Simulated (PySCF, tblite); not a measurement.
# C₅H₁₀BrFGe: geometry, infrared bands and NMR shifts

Wanted: the infrared bands and NMR shifts of C₅H₁₀BrFGe (`F[C@@]1(Br)CCC[CH2][GeH2]1`), by calculation.

Programs: tblite 0.8.0 and PySCF 2.14.0, with density-fitted response routines of our own. Each step states its level of theory. These are calculated values for one molecule in the gas phase, unless marked as measured. Atoms are numbered from 0 throughout.

## Step 1: The starting structure

18 atoms, charge 0, multiplicity 1; geometry from: force field or distance geometry start.

Bonds of the start (Å): F0–C1 1.38, C1–Br2 1.93, C1–C3 1.53, C3–C4 1.49, C4–C5 1.50, C5–C6 1.49, C6–Ge7 1.94, Ge7–C1 1.94, C3–H8 1.11, C3–H9 1.10, C4–H10 1.12, C4–H11 1.10, C5–H12 1.13, C5–H13 1.12, C6–H14 1.11, C6–H15 1.12, Ge7–H16 1.54, Ge7–H17 1.56.

## Step 2: Optimising the geometry with GFN2-xTB

Job settings and geometry (Å):

```
{"job": {"kind": "relax", "xc": "GFN2-xTB", "basis": "xTB"}, "charge": 0, "multiplicity": 1}
F      2.118300    -1.690400     1.151900
C      1.131000    -0.745100     0.942800
Br     0.894400     0.430300     2.459200
C      1.461200     0.059300    -0.312700
C      0.538100     1.226800    -0.302600
C     -0.826700     0.990200    -0.871700
C     -1.631000    -0.069900    -0.201000
Ge    -0.593700    -1.533600     0.525900
H      1.348600    -0.612900    -1.190300
H      2.505000     0.383700    -0.175500
H      1.020700     2.009500    -0.948300
H      0.476200     1.647900     0.706500
H     -1.392900     1.946100    -0.691200
H     -0.837200     0.848100    -1.980900
H     -2.367800    -0.468200    -0.933900
H     -2.238200     0.353000     0.644800
H     -1.284000    -2.163200     1.747000
H     -0.330800    -2.605300    -0.581700
```

Command:

```console
OMP_NUM_THREADS=1 python probes_run.py task.json out
```

One launch serves the whole session: the jobs run in the order shown.

Output:

```text
step      E/eV     max force
  0    -721.47188    2.690
  1    -721.76388    1.426
  2    -721.88830    1.073
  3    -721.98317    0.706
  4    -722.02890    0.533
  5    -722.06083    0.377
  6    -722.08736    0.339
  7    -722.10833    0.284
  8    -722.12248    0.275
  9    -722.13450    0.259
 10    -722.14880    0.350
 11    -722.16455    0.367
 12    -722.17841    0.331
 13    -722.18914    0.254
 14    -722.19783    0.211
 15    -722.20633    0.225
 16    -722.21610    0.327
 17    -722.22669    0.291
 18    -722.23795    0.246
 19    -722.24941    0.288
 20    -722.26042    0.269
 21    -722.27114    0.314
 22    -722.28124    0.235
 23    -722.29154    0.311
 24    -722.30395    0.387
 25    -722.31688    0.314
 26    -722.32631    0.179
 27    -722.33184    0.149
 28    -722.33647    0.155
 29    -722.34110    0.156
 30    -722.34470    0.150
 31    -722.34711    0.137
 32    -722.34925    0.112
 33    -722.35138    0.099
 34    -722.35248    0.059
 35    -722.35336    0.061
 36    -722.35400    0.056
 37    -722.35464    0.058
 38    -722.35512    0.047
 39    -722.35546    0.049
 40    -722.35576    0.053
 41    -722.35610    0.045
 42    -722.35640    0.042
 43    -722.35662    0.032
 44    -722.35677    0.032
 45    -722.35690    0.037
 46    -722.35703    0.034
 47    -722.35714    0.028
 48    -722.35722    0.023
 49    -722.35731    0.036
 50    -722.35741    0.033
 51    -722.35749    0.022
 52    -722.35756    0.017
 53    -722.35762    0.023
 54    -722.35768    0.028
 55    -722.35774    0.019
 56    -722.35779    0.017
 57    -722.35783    0.022
 58    -722.35789    0.027
 59    -722.35797    0.032
 60    -722.35804    0.022
 61    -722.35808    0.019
 62    -722.35812    0.023
 63    -722.35818    0.028
 64    -722.35827    0.029
 65    -722.35839    0.030
 66    -722.35850    0.028
 67    -722.35858    0.025
 68    -722.35866    0.025
 69    -722.35874    0.026
 70    -722.35883    0.024
 71    -722.35890    0.019
 72    -722.35893    0.015
 73    -722.35895    0.010
 74    -722.35897    0.009
```

Along the way: (not every step is listed)

```csv
step,energy from step 0 (eV),largest force (eV/Å)
0,0.0000,2.6896
1,-0.2920,1.4260
2,-0.4164,1.0731
3,-0.5113,0.7059
4,-0.5570,0.5332
5,-0.5889,0.3770
6,-0.6155,0.3389
7,-0.6364,0.2838
8,-0.6506,0.2751
14,-0.7259,0.2106
20,-0.7885,0.2685
26,-0.8544,0.1788
32,-0.8774,0.1121
38,-0.8832,0.0469
44,-0.8849,0.0315
50,-0.8855,0.0327
56,-0.8859,0.0168
62,-0.8862,0.0228
68,-0.8868,0.0246
69,-0.8869,0.0260
70,-0.8869,0.0240
71,-0.8870,0.0193
72,-0.8870,0.0151
73,-0.8871,0.0102
74,-0.8871,0.0085
```

Close pairs (by a distance rule), those that changed most:

```csv
bond,before (Å),after (Å),change (Å)
Ge7–H17,1.563,1.507,-0.057
C1–Ge7,1.942,1.996,+0.054
C1–Br2,1.933,1.977,+0.043
C6–Ge7,1.936,1.976,+0.041
C3–C4,1.488,1.527,+0.039
C5–C6,1.490,1.529,+0.039
Ge7–H16,1.538,1.501,-0.036
C5–H12,1.126,1.093,-0.033
```

The next job starts from the end point, and lists it.

## Step 3: Vibrational analysis with GFN2-xTB

Job settings and geometry (Å):

```
{"job": {"kind": "ir", "xc": "GFN2-xTB", "basis": "xTB"}, "charge": 0, "multiplicity": 1}
F      2.052495    -1.802819     0.901539
C      1.094991    -0.819161     0.840364
Br     1.014903    -0.024397     2.648398
C      1.515912     0.222758    -0.172376
C      0.484956     1.333392    -0.362727
C     -0.822626     0.866535    -1.004708
C     -1.692186     0.033335    -0.062595
Ge    -0.708136    -1.593569     0.477171
H      1.667703    -0.306351    -1.120259
H      2.476766     0.655854     0.123028
H      0.933283     2.096706    -1.002556
H      0.268833     1.800841     0.601313
H     -1.387737     1.747673    -1.319350
H     -0.595478     0.285927    -1.904287
H     -2.632954    -0.219848    -0.550913
H     -1.937713     0.619393     0.825362
H     -1.199570    -2.296927     1.709211
H     -0.542202    -2.593027    -0.638273
```

Output:

```text
mode    cm-1     km/mol
  1      66.0      0.59
  2     107.0      0.30
  3     155.4      0.36
  4     204.8      0.53
  5     224.1      7.29
  6     245.9      7.87
  7     286.1      9.77
  8     351.1      3.15
  9     373.5      2.33
 10     400.2     22.26
 11     455.6     18.52
 12     509.0     11.74
 13     561.7     14.59
 14     584.8     10.12
 15     629.3    193.31
 16     647.7      7.82
 17     766.6     97.01
 18     810.4    134.34
 19     859.0     10.75
 20     897.8     53.84
 21     908.7      8.14
 22    1003.0     24.78
 23    1013.7     18.70
 24    1026.3     55.66
 25    1097.2      7.76
 26    1119.2     10.38
 27    1128.2      9.04
 28    1180.2      1.43
 29    1215.5      0.14
 30    1242.3      0.44
 31    1275.1      1.31
 32    1335.1      1.65
 33    1347.7      2.11
 34    1355.0      0.23
 35    1449.0      5.46
 36    1470.9      8.99
 37    1483.6      5.89
 38    1491.3      9.07
 39    1947.1    221.56
 40    2024.9    447.08
 41    2932.6     13.95
 42    2941.9     26.28
 43    2955.9     23.17
 44    2957.2     28.78
 45    2965.2     21.86
 46    2972.9     75.11
 47    2983.2     37.84
 48    2986.3     34.62
```

The strongest bands and the atoms that carry them (share of the mass-weighted mode):

```csv
cm⁻¹,km/mol,atoms
629,193.3,"H16 50 %, H17 26 %"
767,97.0,"H14 27 %, C6 24 %, H15 19 %"
810,134.3,"H17 48 %, H16 46 %"
898,53.8,"H9 18 %, C3 18 %, H8 13 %, C5 11 %"
1026,55.7,"C1 39 %, F0 14 %, H15 11 %"
1947,221.6,"H17 71 %, H16 28 %"
2025,447.1,"H16 71 %, H17 28 %"
2973,75.1,"H11 63 %, H10 16 %"
```

## Step 4: NMR shieldings: PBE0/pcSseg-1

The job, as its differences from that of step 3:

```diff
@@ -1,2 +1,2 @@
-{"job": {"kind": "ir", "xc": "GFN2-xTB", "basis": "xTB"}, "charge": 0, "multiplicity": 1}
+{"job": {"kind": "nmr", "xc": "PBE0", "basis": "pcSseg-1"}, "charge": 0, "multiplicity": 1}
 F      2.052495    -1.802819     0.901539
```

Method: GIAO PBE0/pcSseg-1 NMR shielding, non-relativistic, gas phase.

Output:

```text
coarse grid: 70672 points
cycle   1  E = -4946.0221677433  dE = -1.013e+00  |g| = 1.203e+00  |ddm| = 3.956e+00
cycle   2  E = -4945.9459085843  dE =  7.626e-02  |g| = 1.211e+00  |ddm| = 1.217e+00
cycle   3  E = -4946.1232966625  dE = -1.774e-01  |g| = 2.624e-01  |ddm| = 8.797e-01
cycle   4  E = -4946.1339388233  dE = -1.064e-02  |g| = 9.248e-02  |ddm| = 2.210e-01
cycle   5  E = -4946.1353183524  dE = -1.380e-03  |g| = 1.576e-02  |ddm| = 7.644e-02
cycle   6  E = -4946.1353704433  dE = -5.209e-05  |g| = 4.228e-03  |ddm| = 1.742e-02
cycle   7  E = -4946.1353744438  dE = -4.001e-06  |g| = 1.286e-03  |ddm| = 4.741e-03
final grid: 147480 points
cycle   8  E = -4946.1352956519  dE =  4.032e-08  |g| = 1.707e-03  |ddm| = 4.362e-03
cycle   9  E = -4946.1352951007  dE =  5.512e-07  |g| = 2.402e-03  |ddm| = 3.549e-03
cycle  10  E = -4946.1352961367  dE = -1.036e-06  |g| = 1.559e-04  |ddm| = 2.193e-03
cycle  11  E = -4946.1352961420  dE = -5.251e-09  |g| = 2.865e-05  |ddm| = 1.605e-04
cycle  12  E = -4946.1352961421  dE = -1.319e-10  |g| = 9.648e-06  |ddm| = 2.624e-05
converged SCF energy = -4946.1352961421

GIAO shielding tensors (ppm)
atom      isotropic    diamagn.    paramagn.     s11        s22        s33       span
  0 F      294.510     473.231    -178.721    217.543    287.437    378.549    161.006
  1 C       59.200     244.900    -185.700     28.082     48.906    100.612     72.531
  2 Br    1927.579    3123.384   -1195.806   1369.529   1542.961   2870.247   1500.718
  3 C      137.422     245.641    -108.219    126.910    134.529    150.826     23.916
  4 C      156.619     247.026     -90.407    151.984    152.487    165.386     13.403
  5 C      157.238     246.326     -89.087    150.929    155.186    165.601     14.672
  6 C      172.211     248.398     -76.187    159.872    168.736    188.026     28.154
  7 Ge    1451.840    2753.723   -1301.883   1390.825   1442.791   1521.904    131.079
  8 H       29.414      29.988      -0.574     26.388     27.197     34.658      8.270
  9 H       28.971      28.934       0.037     24.619     27.775     34.520      9.900
 10 H       29.817      29.433       0.385     23.770     28.040     37.642     13.871
 11 H       29.817      29.895      -0.078     25.590     30.931     32.930      7.339
 12 H       29.529      29.040       0.489     23.553     27.702     37.331     13.778
 13 H       30.403      30.412      -0.010     26.688     28.174     36.346      9.658
 14 H       30.370      28.828       1.542     24.524     27.497     39.089     14.565
 15 H       30.338      29.406       0.932     26.761     28.225     36.029      9.267
 16 H       27.274      28.352      -1.079     20.015     23.417     38.389     18.374
 17 H       27.361      28.622      -1.261     21.090     21.803     39.189     18.100
```

Run time: 1.7 min. Hardware: 1 thread of Arm Neoverse N1, shared host; peak memory 1.1 GiB.

Shifts follow as δ = σ(reference) − σ, with reference shieldings (ppm) from runs at the same level and on the same kind of geometry: ¹H TMS 31.72, ¹³C TMS 186.9, ¹⁹F CFCl3 170.9, ⁷³Ge GeMe4 1331, ⁷⁹Br HBr 2622. The references are single molecules in the gas phase, so shifts against H2O, NH3, PH3, H3PO4 or CFCl3 are not on the usual liquid scales and can be off by tens of ppm.

```csv
atoms,environment,σ (ppm),δ (ppm)
C1,fully substituted sp3 carbon bonded to Br and F and Ge,59.2,127.7
C3,sp3 CH2 in a ring,137.4,49.5
C4,sp3 CH2 in a ring,156.6,30.3
C5,sp3 CH2 in a ring,157.2,29.7
C6,sp3 CH2 bonded to Ge,172.2,14.7
H16,"hydrogen on a germanium bonded to 2 C, in a 6-membered ring",27.27,4.44
H17,"hydrogen on a germanium bonded to 2 C, in a 6-membered ring",27.36,4.36
H9,hydrogen on an sp3 CH2 in a ring,28.97,2.75
H8,hydrogen on an sp3 CH2 in a ring,29.41,2.30
H12,hydrogen on an sp3 CH2 in a ring,29.53,2.19
H11,hydrogen on an sp3 CH2 in a ring,29.82,1.90
H10,hydrogen on an sp3 CH2 in a ring,29.82,1.90
H15,hydrogen on an sp3 CH2 bonded to Ge,30.34,1.38
H14,hydrogen on an sp3 CH2 bonded to Ge,30.37,1.35
H13,hydrogen on an sp3 CH2 in a ring,30.40,1.31
F0,fluorine on an sp3 carbon,294.5,-123.6
Br2,bromine bonded to C,1928,694
Ge7,"germanium bonded to 2 C, 2 H, in a 6-membered ring",1452,-121
```

The run also stored atomic charges by several schemes (e):

```csv
atoms,Mulliken,IAO,Hirshfeld,ESP fit
F0,-0.29,-0.29,-0.10,-0.13
C1,-0.12,0.06,0.04,-0.06
Br2,-0.13,-0.09,-0.05,-0.08
C3,-0.13,-0.27,-0.09,-0.30
C4,-0.24,-0.26,-0.07,-0.11
C5,-0.23,-0.25,-0.07,0.07
C6,-0.46,-0.50,-0.15,-0.32
Ge7,0.49,0.61,0.32,0.35
```

Mayer bond orders: F0–C1 0.86, C1–Br2 0.96, C1–C3 0.96, C3–C4 1.03, C4–C5 1.03, C5–C6 1.02, C6–Ge7 0.95, Ge7–C1 0.75.

Ring of atoms C1, C3, C4, C5, C6, Ge7: NICS(0) -3.0, NICS(1) -2.4, NICS(1)zz 3.3 ppm (means of both faces).

## Step 5: What came out

| quantity | value |
| --- | --- |
| strongest single infrared mode (GFN2-xTB) | 2025 cm⁻¹, 447 km/mol |
| zero-point energy (GFN2-xTB) | 84.3 kcal/mol |
| ¹³C shifts against TMS (PBE0/pcSseg-1) | 127.7, 49.5, 30.3, 29.7, 14.7 ppm |
| ¹H shifts against TMS (PBE0/pcSseg-1) | 4.44, 4.36, 2.75, 2.30, 2.19, 1.90, 1.90, 1.38, 1.35, 1.31 ppm |
| ¹⁹F shifts against CFCl3 (PBE0/pcSseg-1) | -123.6 ppm |
| ⁷⁹Br shifts against HBr (PBE0/pcSseg-1) | 694 ppm |
| ⁷³Ge shifts against GeMe4 (PBE0/pcSseg-1) | -121 ppm |

What this shows: Relaxing lowered the energy by 0.887 eV in 74 steps; the close pair that moved most is Ge7–H17, from 1.563 to 1.507 Å. No mode is imaginary among the 48: a minimum at this level. The strongest single mode, at 2025 cm⁻¹, moves mainly H16. GFN2-xTB is a fitted tight-binding method: band positions and strengths are rough. Its intensities can rank the bands wrongly. C1 stands next to heavy halogen, whose spin-orbit shielding this run leaves out, so the computed shift lies too far downfield, most of all for carbon beside Br or I. C1 (fully substituted sp3 carbon bonded to Br and F and Ge) lies farthest downfield among carbon, at 127.7 ppm; pulled downfield by the heteroatom. At PBE0/pcSseg-1: Shielding is most anisotropic at Br2 (span 1501 ppm, paramagnetic term -1196 ppm). Spin-orbit coupling is left out, which matters for shieldings and couplings at and beside the heavy atoms.
